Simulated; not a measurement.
# AlGe+ (quintet): inputs that go wrong

3 inputs are run for AlGe+ (quintet) as typed; the log has to tell whether the result can be used and what must change.

Method: the settings change from run to run; program: unnamed code, Gaussian basis.

14 further runs of the same task are left out: 1 for a mislabelled method, 7 that didn't finish, 6 set aside as unsound or not needed.

## 1. The system

The geometry is a PBE0/def2-TZVP stationary point (not a proven minimum) of the parent state, kept for this charge and spin. No spin-orbit coupling is included. The filled d shell of Ge may be among the frozen orbitals whatever the setting's name suggests; the logs give the count.

2 atoms, charge 1, spin multiplicity 5.

Atoms are counted from 1 here; the program's logs count them from 0.

Bond lengths: Ge1–Al2 2.467 Å.

## 2. Try 1

in.yaml reads:

```yaml
crystal:
  periodic: [false, false, false]
  atoms:
    - {symbol: Ge, position_ang: [0.000000, 0.000000, 0.000000]}
    - {symbol: Al, position_ang: [0.000000, 0.000000, 2.466944]}
basis:
  gaussian: {orbitals: def2-SVP}
total_charge: 1
magnetization: {spin_polarized: true, initial_magnetization: 5}
hamiltonian: {xc: {name: r2SCAN}}
correlation: {method: ccsd, electrons: outside_noble_gas}
scf: {omitted_lower_state_checks: [cluster_reference]}
```

Command:

```sh
dft run in.yaml --threads 1 --pin off --events-out ev --progress --plain --max-ram 2393MiB
```

Output:

```text
Error: a molecule whose nuclei and cores have a total charge of 45 cannot have a net charge of 1 together with 5 unpaired electrons
```

Run time: 0.03 s. Hardware: 1 thread of Arm Neoverse V1, shared host.

**Diagnosis.** The run was refused. The number of unpaired electrons doesn't fit the electron count. Cure: make charge and initial_magnetization agree.

## 3. Try 2

in.yaml reads:

```yaml
crystal:
  periodic: [false, false, false]
  atoms:
    - {symbol: Ge, position_ang: [0.000000, 0.000000, 0.000000]}
    - {symbol: Al, position_ang: [0.000000, 0.000000, 2.466944]}
basis:
  gaussian: {orbitals: def2-SVP}
total_charge: 1
magnetization: {spin_polarized: false, initial_magnetization: 5}
correlation: {active_space: {window: {electrons: 4, orbitals: 5}, states: [{multiplicity: 5, weights: [1, 1, 1]}], root: 2}}
```

Launched as before.

Output:

```text
Error: a molecule whose nuclei and cores have a total charge of 45 cannot have a net charge of 1 together with 5 unpaired electrons
```

It took 0.03 s on 1 thread of Arm Neoverse V1, shared host.

**Diagnosis.** The run was refused. The number of unpaired electrons doesn't fit the electron count. Cure: make charge and initial_magnetization agree.

## 4. Try 3

in.yaml reads:

```yaml
crystal:
  periodic: [false, false, false]
  atoms:
    - {symbol: Ge, position_ang: [0.000000, 0.000000, 0.000000]}
    - {symbol: Al, position_ang: [0.000000, 0.000000, 2.466944]}
basis:
  gaussian: {orbitals: 6-31G}
total_charge: 1
magnetization: {spin_polarized: false, initial_magnetization: 4}
hamiltonian: {xc: r2scan}
correlation: {active_space: {window: {electrons: 6, orbitals: 6}}}
accuracy: high
```

Same command.

Output:

```text
Error: invalid value for `correlation.active_space`: it starts from restricted Hartree–Fock orbitals; set hamiltonian.xc: hf without magnetization.spin_polarized
```

It took 0.03 s on 1 thread of Arm Neoverse V1, shared host.

Diagnosis: The run was refused. An active space is asked on a functional's orbitals. Cure: start from Hartree-Fock.

## 5. How the runs ended

```csv
try,level,ended,cause,time
1,CCSD/def2-SVP,refused,the number of unpaired electrons doesn't fit the electron count,0.03 s
2,"CASSCF(4,5)/def2-SVP",refused,the number of unpaired electrons doesn't fit the electron count,0.03 s
3,"CASSCF(6,6)/6-31G",refused,an active space is asked on a functional's orbitals,0.03 s
```

3 refused.
